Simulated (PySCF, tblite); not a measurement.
# C4H10F2GeO: geometry, infrared bands and NMR shifts

Aim: predict the infrared bands and NMR shifts of C4H10F2GeO (`COCC[C@H](F)[GeH2][F]`).

Computed with tblite 0.8.0 and PySCF 2.14.0, with density-fitted response routines of our own, on a single molecule in the gas phase. Atoms count from 0, in the outputs and in this text.

### 1 The starting structure

18 atoms, charge 0, multiplicity 1; geometry from: force field or distance geometry start.

Bonds of the start (Å): C0–O1 1.40, O1–C2 1.42, C2–C3 1.52, C3–C4 1.53, C4–F5 1.38, C4–Ge6 1.95, Ge6–F7 1.76, C0–H8 1.11, C0–H9 1.11, C0–H10 1.11, C2–H11 1.12, C2–H12 1.11, C3–H13 1.12, C3–H14 1.11, C4–H15 1.11, Ge6–H16 1.55, Ge6–H17 1.55.

### 2 Relaxing the molecule with GFN2-xTB

The job: settings as JSON, then the geometry in Å.

```
{"job": {"kind": "relax", "xc": "GFN2-xTB", "basis": "xTB"}, "charge": 0, "multiplicity": 1}
C     -3.277600    -0.039100     0.534900
O     -2.013600     0.527700     0.733400
C     -1.032000    -0.262500     0.079300
C      0.338800     0.364800     0.295300
C      1.434700    -0.434800    -0.407400
F      1.508800    -1.717300     0.093400
Ge     3.161500     0.446000    -0.179800
F      4.409800    -0.470400    -1.006100
H     -4.030300     0.584300     1.066400
H     -3.558900    -0.040400    -0.539800
H     -3.352000    -1.066800     0.953500
H     -1.248300    -0.283800    -1.018200
H     -1.044300    -1.298300     0.484500
H      0.558800     0.380600     1.392000
H      0.329300     1.411600    -0.073200
H      1.215600    -0.484800    -1.490600
H      3.096100     1.879900    -0.758100
H      3.494900     0.509500     1.335500
```

On the command line:

```
> OMP_NUM_THREADS=1 python probes_run.py task.json out
```

This one command runs all jobs of the session in turn.

Log:

```text
step      E/eV     max force
  0    -792.94584    1.210
  1    -793.02267    0.712
  2    -793.06327    0.358
  3    -793.07885    0.336
  4    -793.09633    0.358
  5    -793.10912    0.296
  6    -793.11950    0.260
  7    -793.12679    0.193
  8    -793.13225    0.159
  9    -793.13558    0.137
 10    -793.13796    0.142
 11    -793.14045    0.150
 12    -793.14373    0.168
 13    -793.14740    0.172
 14    -793.15067    0.124
 15    -793.15339    0.117
 16    -793.15591    0.107
 17    -793.15817    0.123
 18    -793.15974    0.101
 19    -793.16066    0.080
 20    -793.16138    0.092
 21    -793.16221    0.106
 22    -793.16315    0.107
 23    -793.16399    0.088
 24    -793.16469    0.065
 25    -793.16534    0.069
 26    -793.16603    0.091
 27    -793.16668    0.073
 28    -793.16717    0.052
 29    -793.16752    0.045
 30    -793.16782    0.059
 31    -793.16808    0.058
 32    -793.16831    0.036
 33    -793.16851    0.036
 34    -793.16872    0.034
 35    -793.16897    0.042
 36    -793.16925    0.046
 37    -793.16952    0.050
 38    -793.16977    0.042
 39    -793.17003    0.047
 40    -793.17034    0.053
 41    -793.17072    0.046
 42    -793.17119    0.063
 43    -793.17176    0.069
 44    -793.17249    0.074
 45    -793.17343    0.081
 46    -793.17459    0.083
 47    -793.17590    0.091
 48    -793.17732    0.109
 49    -793.17882    0.099
 50    -793.18023    0.078
 51    -793.18128    0.073
 52    -793.18199    0.057
 53    -793.18253    0.072
 54    -793.18293    0.074
 55    -793.18337    0.058
 56    -793.18367    0.033
 57    -793.18387    0.022
 58    -793.18396    0.023
 59    -793.18417    0.025
 60    -793.18431    0.026
 61    -793.18447    0.027
 62    -793.18465    0.034
 63    -793.18495    0.043
 64    -793.18533    0.049
 65    -793.18575    0.047
 66    -793.18609    0.038
 67    -793.18638    0.036
 68    -793.18665    0.047
 69    -793.18682    0.059
 70    -793.18719    0.037
 71    -793.18749    0.036
 72    -793.18775    0.033
 73    -793.18794    0.037
 74    -793.18821    0.037
 75    -793.18851    0.046
 76    -793.18891    0.046
 77    -793.18932    0.056
 78    -793.18971    0.043
 79    -793.19006    0.042
 80    -793.19044    0.046
 81    -793.19096    0.061
 82    -793.19168    0.092
 83    -793.19258    0.108
 84    -793.19363    0.102
 85    -793.19472    0.091
 86    -793.19386    0.175
 87    -793.19656    0.082
 88    -793.19721    0.048
 89    -793.19794    0.054
 90    -793.19829    0.039
 91    -793.19879    0.047
 92    -793.19941    0.048
 93    -793.19991    0.045
 94    -793.20024    0.038
 95    -793.20053    0.038
 96    -793.20097    0.058
 97    -793.20125    0.062
 98    -793.20157    0.054
 99    -793.20192    0.042
100    -793.20246    0.048
101    -793.20291    0.047
102    -793.20358    0.053
103    -793.20415    0.067
104    -793.20352    0.124
105    -793.20487    0.067
106    -793.20524    0.062
107    -793.20698    0.117
108    -793.20776    0.054
109    -793.20826    0.048
110    -793.20791    0.163
111    -793.20924    0.039
112    -793.20962    0.038
113    -793.20996    0.145
114    -793.21094    0.038
115    -793.21137    0.040
116    -793.21192    0.150
117    -793.21292    0.050
118    -793.21347    0.048
119    -793.21231    0.170
120    -793.21481    0.040
121    -793.21528    0.033
122    -793.21503    0.128
123    -793.21593    0.029
124    -793.21614    0.029
125    -793.21656    0.054
126    -793.21684    0.037
127    -793.21713    0.026
128    -793.21731    0.035
129    -793.21747    0.031
130    -793.21759    0.026
131    -793.21778    0.022
132    -793.21788    0.024
133    -793.21799    0.024
134    -793.21816    0.029
135    -793.21828    0.032
136    -793.21842    0.032
137    -793.21856    0.027
138    -793.21872    0.022
139    -793.21881    0.024
140    -793.21896    0.023
141    -793.21906    0.017
142    -793.21913    0.013
143    -793.21918    0.013
144    -793.21922    0.013
145    -793.21925    0.014
146    -793.21928    0.013
147    -793.21930    0.009
```

Along the way: (not every step is listed)

| step | energy from step 0 (eV) | largest force (eV/Å) |
| --- | --- | --- |
| 0 | 0.0000 | 1.2098 |
| 1 | -0.0768 | 0.7123 |
| 2 | -0.1174 | 0.3575 |
| 3 | -0.1330 | 0.3365 |
| 4 | -0.1505 | 0.3582 |
| 5 | -0.1633 | 0.2961 |
| 6 | -0.1737 | 0.2598 |
| 7 | -0.1810 | 0.1926 |
| 8 | -0.1864 | 0.1595 |
| 21 | -0.2164 | 0.1063 |
| 34 | -0.2229 | 0.0335 |
| 47 | -0.2301 | 0.0912 |
| 60 | -0.2385 | 0.0260 |
| 73 | -0.2421 | 0.0371 |
| 86 | -0.2480 | 0.1753 |
| 99 | -0.2561 | 0.0417 |
| 112 | -0.2638 | 0.0385 |
| 125 | -0.2707 | 0.0541 |
| 138 | -0.2729 | 0.0220 |
| 142 | -0.2733 | 0.0133 |
| 143 | -0.2733 | 0.0130 |
| 144 | -0.2734 | 0.0132 |
| 145 | -0.2734 | 0.0136 |
| 146 | -0.2734 | 0.0129 |
| 147 | -0.2735 | 0.0086 |

Close pairs (by a distance rule), those that changed most:

| bond | before (Å) | after (Å) | change (Å) |
| --- | --- | --- | --- |
| C4–Ge6 | 1.952 | 2.006 | +0.054 |
| Ge6–H17 | 1.553 | 1.505 | -0.048 |
| Ge6–H16 | 1.548 | 1.505 | -0.043 |
| C3–H13 | 1.119 | 1.093 | -0.026 |
| C0–H8 | 1.113 | 1.088 | -0.025 |
| C3–H14 | 1.110 | 1.093 | -0.017 |
| C2–H11 | 1.119 | 1.103 | -0.016 |
| C0–H10 | 1.112 | 1.097 | -0.015 |

The end geometry stands in the next job.

### 3 Harmonic vibrations with GFN2-xTB

The job: settings as JSON, then the geometry in Å.

```
{"job": {"kind": "ir", "xc": "GFN2-xTB", "basis": "xTB"}, "charge": 0, "multiplicity": 1}
C     -3.336886     0.035677     0.371675
O     -2.055007     0.606497     0.346174
C     -1.037733    -0.331419     0.085575
C      0.306742     0.387151     0.159972
C      1.475013    -0.551049    -0.074255
F      1.519424    -1.517423     0.922151
Ge     3.238885     0.404266    -0.061328
F      3.262728     1.172722    -1.635536
H     -4.032754     0.844623     0.583537
H     -3.590122    -0.421349    -0.593233
H     -3.415492    -0.730850     1.153009
H     -1.178121    -0.779004    -0.912364
H     -1.068583    -1.142310     0.829925
H      0.396881     0.848888     1.146240
H      0.337008     1.178388    -0.593004
H      1.352349    -1.104954    -1.012750
H      3.351651     1.573901     0.878424
H      4.465258    -0.467436    -0.099175
```

Log:

```text
mode    cm-1     km/mol
  1      24.0      5.61
  2      46.9      1.20
  3      72.9      6.09
  4      83.3      0.39
  5     110.6     10.65
  6     133.4      7.03
  7     196.1      5.05
  8     230.0      3.85
  9     244.1      1.22
 10     291.5      3.94
 11     382.5     46.78
 12     431.1      2.62
 13     481.0    135.28
 14     494.4     31.82
 15     557.2     14.62
 16     640.7    163.16
 17     658.3     28.55
 18     759.7    243.47
 19     806.7      2.23
 20     925.1     32.70
 21     992.8     19.67
 22    1046.4      7.54
 23    1060.7     44.29
 24    1098.5      0.98
 25    1122.6    103.31
 26    1131.6      0.48
 27    1150.3     22.95
 28    1179.5     16.30
 29    1193.4     15.31
 30    1259.1      3.46
 31    1263.0      0.53
 32    1304.2     11.84
 33    1363.7     17.70
 34    1407.4      0.44
 35    1453.0      2.62
 36    1468.5      5.95
 37    1488.7      5.15
 38    1495.2      0.11
 39    1915.6    186.82
 40    1985.8    506.09
 41    2832.7     62.19
 42    2872.1     42.67
 43    2892.8      8.57
 44    2893.3     78.57
 45    2917.3     57.99
 46    2970.3     23.71
 47    2976.6     18.62
 48    3031.4     19.06
```

The strongest bands and the atoms that carry them (share of the mass-weighted mode):

| cm⁻¹ | km/mol | atoms |
| --- | --- | --- |
| 481 | 135.3 | F7 77 %, Ge6 21 % |
| 641 | 163.2 | H17 39 %, H16 34 % |
| 760 | 243.5 | H17 49 %, H16 47 % |
| 1123 | 103.3 | O1 51 %, C0 24 %, C2 19 % |
| 1916 | 186.8 | H17 52 %, H16 48 % |
| 1986 | 506.1 | H16 51 %, H17 47 % |
| 2833 | 62.2 | H11 72 %, H12 19 % |
| 2893 | 78.6 | H10 38 %, H9 35 %, H15 18 % |

### 4 Nuclear shieldings: PBE0/pcSseg-1

Settings changed since step 3:

```diff
@@ -1,2 +1,2 @@
-{"job": {"kind": "ir", "xc": "GFN2-xTB", "basis": "xTB"}, "charge": 0, "multiplicity": 1}
+{"job": {"kind": "nmr", "xc": "PBE0", "basis": "pcSseg-1"}, "charge": 0, "multiplicity": 1}
 C     -3.336886     0.035677     0.371675
```

Method: GIAO PBE0/pcSseg-1 NMR shielding, non-relativistic, gas phase.

Log:

```text
coarse grid: 68640 points
cycle   1  E = -2509.1990397550  dE =  5.432e-02  |g| = 1.226e+00  |ddm| = 3.690e+00
cycle   2  E = -2508.9502965025  dE =  2.487e-01  |g| = 1.743e+00  |ddm| = 1.888e+00
cycle   3  E = -2509.3677670706  dE = -4.175e-01  |g| = 2.244e-01  |ddm| = 1.291e+00
cycle   4  E = -2509.3745684590  dE = -6.801e-03  |g| = 7.584e-02  |ddm| = 1.638e-01
cycle   5  E = -2509.3752471627  dE = -6.787e-04  |g| = 1.240e-02  |ddm| = 4.953e-02
cycle   6  E = -2509.3752671940  dE = -2.003e-05  |g| = 5.728e-03  |ddm| = 1.114e-02
cycle   7  E = -2509.3752717498  dE = -4.556e-06  |g| = 7.088e-04  |ddm| = 3.512e-03
final grid: 146008 points
cycle   8  E = -2509.3752571849  dE = -5.594e-09  |g| = 9.413e-04  |ddm| = 2.024e-03
cycle   9  E = -2509.3752569931  dE =  1.918e-07  |g| = 1.368e-03  |ddm| = 1.827e-03
cycle  10  E = -2509.3752573720  dE = -3.788e-07  |g| = 9.740e-05  |ddm| = 1.060e-03
cycle  11  E = -2509.3752573736  dE = -1.650e-09  |g| = 1.598e-05  |ddm| = 7.753e-05
cycle  12  E = -2509.3752573736  dE = -3.729e-11  |g| = 2.903e-06  |ddm| = 1.253e-05
converged SCF energy = -2509.3752573736

GIAO shielding tensors (ppm)
atom      isotropic    diamagn.    paramagn.     s11        s22        s33       span
  0 C      125.303     242.246    -116.943     94.299     97.770    183.840     89.541
  1 O      311.290     397.282     -85.991    284.230    312.435    337.206     52.976
  2 C      111.630     247.380    -135.750     74.978     94.379    165.532     90.554
  3 C      148.090     249.587    -101.497    131.740    145.865    166.664     34.924
  4 C       93.663     246.565    -152.901     51.149     74.284    155.557    104.408
  5 F      424.283     475.967     -51.684    394.902    411.544    466.402     71.500
  6 Ge    1323.824    2752.317   -1428.492   1232.155   1300.723   1438.595    206.440
  7 F      430.311     475.207     -44.896    391.501    422.610    476.821     85.320
  8 H       27.719      27.346       0.373     23.649     25.181     34.326     10.677
  9 H       28.293      28.132       0.161     24.619     25.816     34.444      9.825
 10 H       28.303      28.091       0.212     24.617     26.010     34.284      9.667
 11 H       28.248      32.707      -4.459     24.562     28.888     31.292      6.730
 12 H       27.854      32.496      -4.642     23.464     28.786     31.314      7.850
 13 H       29.197      32.729      -3.532     24.654     30.644     32.294      7.640
 14 H       29.492      32.982      -3.491     24.292     31.080     33.103      8.811
 15 H       26.516      30.939      -4.424     25.619     25.864     28.063      2.443
 16 H       26.337      27.103      -0.766     20.649     21.674     36.686     16.038
 17 H       26.116      26.339      -0.223     19.758     21.345     37.246     17.488
```

It took 69 s on 1 thread of Arm Neoverse N1, shared host; peak memory 1 GiB.

Shifts follow as δ = σ(reference) − σ, with reference shieldings (ppm) from runs at the same level and on the same kind of geometry: 1H TMS 31.72, 13C TMS 186.9, 19F CFCl3 170.9, 17O H2O 336.1, 73Ge GeMe4 1331. The references are single molecules in the gas phase, so shifts against H2O, NH3, PH3, H3PO4 or CFCl3 are not on the usual liquid scales and can be off by tens of ppm. Atoms listed in one row are averaged.

| atoms | environment | σ (ppm) | δ (ppm) |
| --- | --- | --- | --- |
| C4 | sp3 CH bonded to F and Ge | 93.7 | 93.3 |
| C2 | sp3 CH2 bonded to O | 111.6 | 75.3 |
| C0 | methyl carbon bonded to O | 125.3 | 61.6 |
| C3 | sp3 CH2 | 148.1 | 38.8 |
| H17 | hydrogen on a germanium bonded to C, F | 26.12 | 5.60 |
| H16 | hydrogen on a germanium bonded to C, F | 26.34 | 5.38 |
| H15 | hydrogen on an sp3 CH bonded to F and Ge | 26.52 | 5.20 |
| H12 | hydrogen on an sp3 CH2 bonded to O | 27.85 | 3.86 |
| H8, H9, H10 | hydrogen on a methyl carbon bonded to O | 28.11 | 3.61 |
| H11 | hydrogen on an sp3 CH2 bonded to O | 28.25 | 3.47 |
| H13 | hydrogen on an sp3 CH2 | 29.20 | 2.52 |
| H14 | hydrogen on an sp3 CH2 | 29.49 | 2.23 |
| O1 | ether oxygen | 311.3 | 24.8 |
| F5 | fluorine on an sp3 carbon | 424.3 | -253.3 |
| F7 | fluorine bonded to Ge | 430.3 | -259.4 |
| Ge6 | germanium bonded to C, F, 2 H | 1324 | 7 |

Charges from the same density, by scheme (e):

| atoms | Mulliken | IAO | Hirshfeld | ESP fit |
| --- | --- | --- | --- | --- |
| C0 | -0.03 | -0.20 | -0.04 | -0.13 |
| O1 | -0.52 | -0.39 | -0.14 | -0.40 |
| C2 | 0.09 | -0.04 | 0.00 | 0.32 |
| C3 | -0.24 | -0.27 | -0.08 | -0.13 |
| C4 | -0.13 | -0.06 | 0.00 | 0.04 |
| F5 | -0.34 | -0.33 | -0.12 | -0.26 |
| Ge6 | 0.79 | 0.94 | 0.45 | 0.61 |
| F7 | -0.51 | -0.55 | -0.27 | -0.37 |

Mayer bond orders: C0–O1 0.93, O1–C2 0.93, C2–C3 1.03, C3–C4 0.99, C4–F5 0.82, C4–Ge6 0.85, Ge6–F7 0.78.

### 5 What came out

| quantity | value |
| --- | --- |
| strongest single infrared mode (GFN2-xTB) | 1986 cm⁻¹, 506 km/mol |
| zero-point energy (GFN2-xTB) | 82.0 kcal/mol |
| 13C shifts against TMS (PBE0/pcSseg-1) | 93.3, 75.3, 61.6, 38.8 ppm |
| 1H shifts against TMS (PBE0/pcSseg-1, means over atoms taken as alike) | 5.60, 5.38, 5.20, 3.86, 3.61, 3.47, 2.52, 2.23 ppm |
| 17O shifts against H2O (PBE0/pcSseg-1) | 24.8 ppm |
| 19F shifts against CFCl3 (PBE0/pcSseg-1) | -253.3, -259.4 ppm |
| 73Ge shifts against GeMe4 (PBE0/pcSseg-1) | 7 ppm |

In words: Over 147 steps the energy fell by 0.273 eV; of the close pairs, C4–Ge6 changed most, 1.952 to 2.006 Å. No mode is imaginary among the 48: a minimum at this level. The strongest single mode, at 1986 cm⁻¹, moves mainly H16 and H17. Unscaled tight-binding wavenumbers are off by several per cent, some by more. Its intensities can rank the bands wrongly. At PBE0/pcSseg-1: The widest tensor belongs to Ge6: span 206 ppm, with a paramagnetic part of -1428 ppm. Spin-orbit coupling is left out, which matters for shieldings and couplings at and beside the heavy atoms.
